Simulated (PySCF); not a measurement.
# HF/def2-SVP (density fitting with cc-pvqz-jkfit) run of Si2NH5ClF (SMILES F[SiH2]N[SiH2]Cl)

What is the vertical singlet–triplet gap of Si2NH5ClF at HF/def2-SVP (density fitting with cc-pvqz-jkfit)? 

The results are computed with PySCF 2.14.0.

2 further runs of the same task are left out: 2 set aside as unsound or not needed.

## Step 1: Starting point

Si2NH5ClF has 10 atoms, charge 0, and is taken as a singlet. SMILES: `F[SiH2]N[SiH2]Cl`. The coordinates come from a PBE0-D4/def2-TZVP relaxation. This is one conformer, not always the lowest.

Bond lengths: F1–Si2 1.598 Å, Si2–N3 1.713 Å, N3–Si4 1.716 Å, Si4–Cl5 2.058 Å, Si2–H6 1.478 Å, Si2–H7 1.479 Å, N3–H8 1.012 Å, Si4–H9 1.479 Å, Si4–H10 1.477 Å. Some angles: F1–Si2–N3 112.4°, Si2–N3–Si4 128.2°, N3–Si4–Cl5 112.8°, F1–Si2–H6 107.3°, F1–Si2–H7 106.1°, N3–Si2–H6 107.9°, N3–Si2–H7 109.3°, Si2–N3–H8 115.8°, Si4–N3–H8 115.5°, N3–Si4–H9 109.9°.

## Step 2: The energy at HF/def2-SVP (density fitting with cc-pvqz-jkfit)

mol.xyz reads:

```xyz
10

F     -0.968900    -2.289200     0.635800
Si    -1.171300    -0.998400    -0.284500
N     -0.376500     0.382800     0.344600
Si     1.211300     0.939200     0.004800
Cl     2.592400     0.309400     1.394200
H     -0.579900    -1.302300    -1.604000
H     -2.628600    -0.748000    -0.325600
H     -0.850000     0.854700     1.104200
H      1.243800     2.417200     0.038000
H      1.610800     0.383600    -1.304500
```

run.py reads:

```python
from pyscf import gto, scf

mol = gto.M(
    atom='mol.xyz',
    verbose=3,
    spin=0,
    max_memory=1860,
    basis='def2-svp',
)

mf = scf.RHF(mol)
mf = mf.density_fit(auxbasis='cc-pvqz-jkfit')
mf.conv_tol = 1e-10
mf.kernel()
if not mf.converged:
    mf = mf.newton().run(mf.mo_coeff, mf.mo_occ)

e_tot = mf.e_tot
print('Final energy', e_tot)
```

On the command line:

```bash
$ OMP_NUM_THREADS=1 python run.py
```

Log:

```text
converged SCF energy = -1193.88692970794
Final energy -1193.8869297079434
```

Wall time 2.9 s (1 thread of Arm Neoverse V2, shared host); peak memory 0.19 GiB.

## Step 3: The triplet at the same level

run.py reads:

```python
from pyscf import gto, scf

mol = gto.M(
    atom=[
    ('F', (-0.968900, -2.289200, 0.635800)),
    ('Si', (-1.171300, -0.998400, -0.284500)),
    ('N', (-0.376500, 0.382800, 0.344600)),
    ('Si', (1.211300, 0.939200, 0.004800)),
    ('Cl', (2.592400, 0.309400, 1.394200)),
    ('H', (-0.579900, -1.302300, -1.604000)),
    ('H', (-2.628600, -0.748000, -0.325600)),
    ('H', (-0.850000, 0.854700, 1.104200)),
    ('H', (1.243800, 2.417200, 0.038000)),
    ('H', (1.610800, 0.383600, -1.304500)),
],
    spin=2,
    basis='def2-svp',
    verbose=3,
    max_memory=1860,
)

mf = scf.UHF(mol)
mf = mf.density_fit(auxbasis='cc-pvqz-jkfit')
mf.conv_tol = 1e-10
mf.kernel()
if not mf.converged:
    mf = mf.newton().run(mf.mo_coeff, mf.mo_occ)

e_tot = mf.e_tot
print(f'total energy: {e_tot:.8f} hartree')
```

On the command line:

```bash
$ OMP_NUM_THREADS=1 python run.py
```

Log:

```text
WARN: HOMO 0.0825057633368473 >= LUMO -0.336027154396819

WARN: HOMO -0.136996739538257 >= LUMO -0.189800869739558

converged SCF energy = -1193.62154986123  <S^2> = 2.0087602  2S+1 = 3.0058345
total energy: -1193.62154986 hartree
```

It took 7.8 s on 1 thread of Arm Neoverse V2, shared host; peak memory 0.19 GiB.

## Step 4: Results

At HF/def2-SVP (density fitting with cc-pvqz-jkfit):

| quantity | value |
| --- | --- |
| singlet: total energy | -1193.88693 Eh |
| singlet: dipole moment | 2.87 D |
| singlet: HOMO energy | -11.98 eV |
| singlet: LUMO energy | 3.97 eV |
| singlet: HOMO–LUMO gap | 15.94 eV |
| triplet: total energy | -1193.62155 Eh |
| triplet: dipole moment | 3.49 D |
| triplet: HOMO energy (highest over α and β) | -3.06 eV |
| triplet: LUMO energy (lowest over α and β) | -1.57 eV |
| triplet: ⟨S²⟩ | 2.009 |
| vertical energy of the triplet above the singlet | 7.221 eV |

At this shape the triplet lies 7.22 eV (167 kcal/mol) above the singlet. Mulliken charges (triplet) run from -0.45 on F1 to +0.94 on Si2; they depend strongly on the basis.
